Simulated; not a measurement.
# Cu15Ga16Se31: the cost of one run

All numbers are computed with an electronic-structure code (PAW, plane waves).

### 1 Starting point

62 atoms (15 Cu, 16 Ga, 31 Se); a = 11.140 Å, b = 11.140 Å, c = 11.071 Å, α = 90.00°, β = 90.00°, γ = 90.00°. All atoms were shaken off their sites by about 0.02 Å along each axis; atoms next to an added one may be pushed further to make room. Defect site 1: (0.500, 0.250, 0.250). Defect site 2: (0.129, 0.625, 0.625). Starting moments add up to 1 μB.

Plan of the steps: (2) PBEsol relaxation at the single k point (¼, ¼, ¼), on 1 × NVIDIA H100 80GB HBM3 with 4 threads of AMD EPYC 7R13; (3) HSE06 single point at the single k point (¼, ¼, ¼), on 1 × NVIDIA H100 80GB HBM3 with 4 threads of AMD EPYC 7R13.

### 2 Relaxing the atoms with PBEsol

in.yaml reads:

```yaml
crystal:
  lattice:
    - [11.139734, -0.000110, -0.000022]
    - [-0.000110, 11.139734, -0.000022]
    - [-0.000022, -0.000022, 11.070855]
  atoms:
    - { symbol: Cu, position: [0.998759, 0.998594, 0.998833] }
    - { symbol: Cu, position: [0.002343, 0.503053, 0.999649] }
    - { symbol: Cu, position: [0.498007, 0.001326, 0.998243] }
    - { symbol: Cu, position: [0.501083, 0.501177, 0.000542] }
    - { symbol: Cu, position: [0.000830, 0.251285, 0.250814] }
    - { symbol: Cu, position: [0.000429, 0.748238, 0.250208] }
    - { symbol: Cu, position: [0.502342, 0.750211, 0.248767] }
    - { symbol: Cu, position: [0.251547, 0.000443, 0.750451] }
    - { symbol: Cu, position: [0.249187, 0.497797, 0.748945], spin: 0.125 }
    - { symbol: Cu, position: [0.751296, 0.001985, 0.749182] }
    - { symbol: Cu, position: [0.750508, 0.498027, 0.749115] }
    - { symbol: Cu, position: [0.250125, 0.247690, 0.503606] }
    - { symbol: Cu, position: [0.250959, 0.746540, 0.502250], spin: 0.125 }
    - { symbol: Cu, position: [0.747755, 0.250526, 0.501802] }
    - { symbol: Cu, position: [0.751425, 0.748381, 0.500693] }
    - { symbol: Ga, position: [0.002423, 0.999823, 0.498354] }
    - { symbol: Ga, position: [0.999838, 0.495328, 0.497831], spin: 0.125 }
    - { symbol: Ga, position: [0.499421, 0.004448, 0.500925] }
    - { symbol: Ga, position: [0.497799, 0.497294, 0.498897] }
    - { symbol: Ga, position: [0.249754, 0.002641, 0.251819] }
    - { symbol: Ga, position: [0.248136, 0.501185, 0.250993] }
    - { symbol: Ga, position: [0.750202, 0.000838, 0.250921] }
    - { symbol: Ga, position: [0.750543, 0.496162, 0.253615] }
    - { symbol: Ga, position: [0.249241, 0.251209, 0.998022] }
    - { symbol: Ga, position: [0.251213, 0.749455, 0.000809] }
    - { symbol: Ga, position: [0.750144, 0.249162, 0.998808] }
    - { symbol: Ga, position: [0.747327, 0.749251, 0.000885] }
    - { symbol: Ga, position: [0.000099, 0.249340, 0.750406] }
    - { symbol: Ga, position: [0.001065, 0.750663, 0.751490], spin: 0.125 }
    - { symbol: Ga, position: [0.497791, 0.249660, 0.751099] }
    - { symbol: Ga, position: [0.499962, 0.751969, 0.751304] }
    - { symbol: Se, position: [0.120942, 0.124299, 0.122788] }
    - { symbol: Se, position: [0.119297, 0.625973, 0.125954] }
    - { symbol: Se, position: [0.620237, 0.123548, 0.123909], spin: 0.125 }
    - { symbol: Se, position: [0.623212, 0.627382, 0.124073] }
    - { symbol: Se, position: [0.129699, 0.124232, 0.623793] }
    - { symbol: Se, position: [0.627127, 0.123943, 0.625801] }
    - { symbol: Se, position: [0.627107, 0.624957, 0.627604] }
    - { symbol: Se, position: [0.383240, 0.374180, 0.123764], spin: 0.125 }
    - { symbol: Se, position: [0.379173, 0.876253, 0.124746] }
    - { symbol: Se, position: [0.880838, 0.376333, 0.125447] }
    - { symbol: Se, position: [0.877916, 0.877719, 0.125860] }
    - { symbol: Se, position: [0.376117, 0.127116, 0.375913], spin: 0.125 }
    - { symbol: Se, position: [0.373525, 0.631609, 0.374332] }
    - { symbol: Se, position: [0.877608, 0.132249, 0.377023] }
    - { symbol: Se, position: [0.873935, 0.629684, 0.375719] }
    - { symbol: Se, position: [0.126928, 0.369839, 0.374865] }
    - { symbol: Se, position: [0.127151, 0.871968, 0.374098] }
    - { symbol: Se, position: [0.628009, 0.370700, 0.374185], spin: 0.125 }
    - { symbol: Se, position: [0.623577, 0.871963, 0.375772] }
    - { symbol: Se, position: [0.374051, 0.117863, 0.876330] }
    - { symbol: Se, position: [0.374247, 0.621746, 0.874817] }
    - { symbol: Se, position: [0.876078, 0.122841, 0.876432] }
    - { symbol: Se, position: [0.874468, 0.621575, 0.878440] }
    - { symbol: Se, position: [0.373796, 0.373227, 0.624455] }
    - { symbol: Se, position: [0.367609, 0.874801, 0.623512] }
    - { symbol: Se, position: [0.871035, 0.372079, 0.624467] }
    - { symbol: Se, position: [0.872129, 0.875062, 0.629430] }
    - { symbol: Se, position: [0.126390, 0.380158, 0.873179] }
    - { symbol: Se, position: [0.126990, 0.878430, 0.876124] }
    - { symbol: Se, position: [0.625069, 0.379409, 0.872951] }
    - { symbol: Se, position: [0.626118, 0.879114, 0.872778] }
  symmetry: { detect: false }
kpoints:
  mp_grid: { grid: [1, 1, 1], shift: [0.25, 0.25, 0.25] }
hamiltonian:
  xc: pbesol
magnetization:
  spin_polarized: true
scf:
  occupations: { method: fermi_dirac, width: 0.01 }
relax:
  f_tol: 0.03
  max_steps: 80
  escape_saddle: false
  adjacent_minimum: "off"
output:
  forces: true
  eigenvalues: true
  populations: true
```

Command:

```
$ dft run in.yaml --threads 4 --pin off --max-ram 42750MiB --runs-dir r --events-out ev --progress --plain --backend cuda --devices 0, --max-vram 37GiB
```

What time and memory should one allow on 1 × NVIDIA H100 80GB HBM3 with 4 threads of AMD EPYC 7R13, shared host?

About 26 s, with a peak of 1.8 GiB on the host.
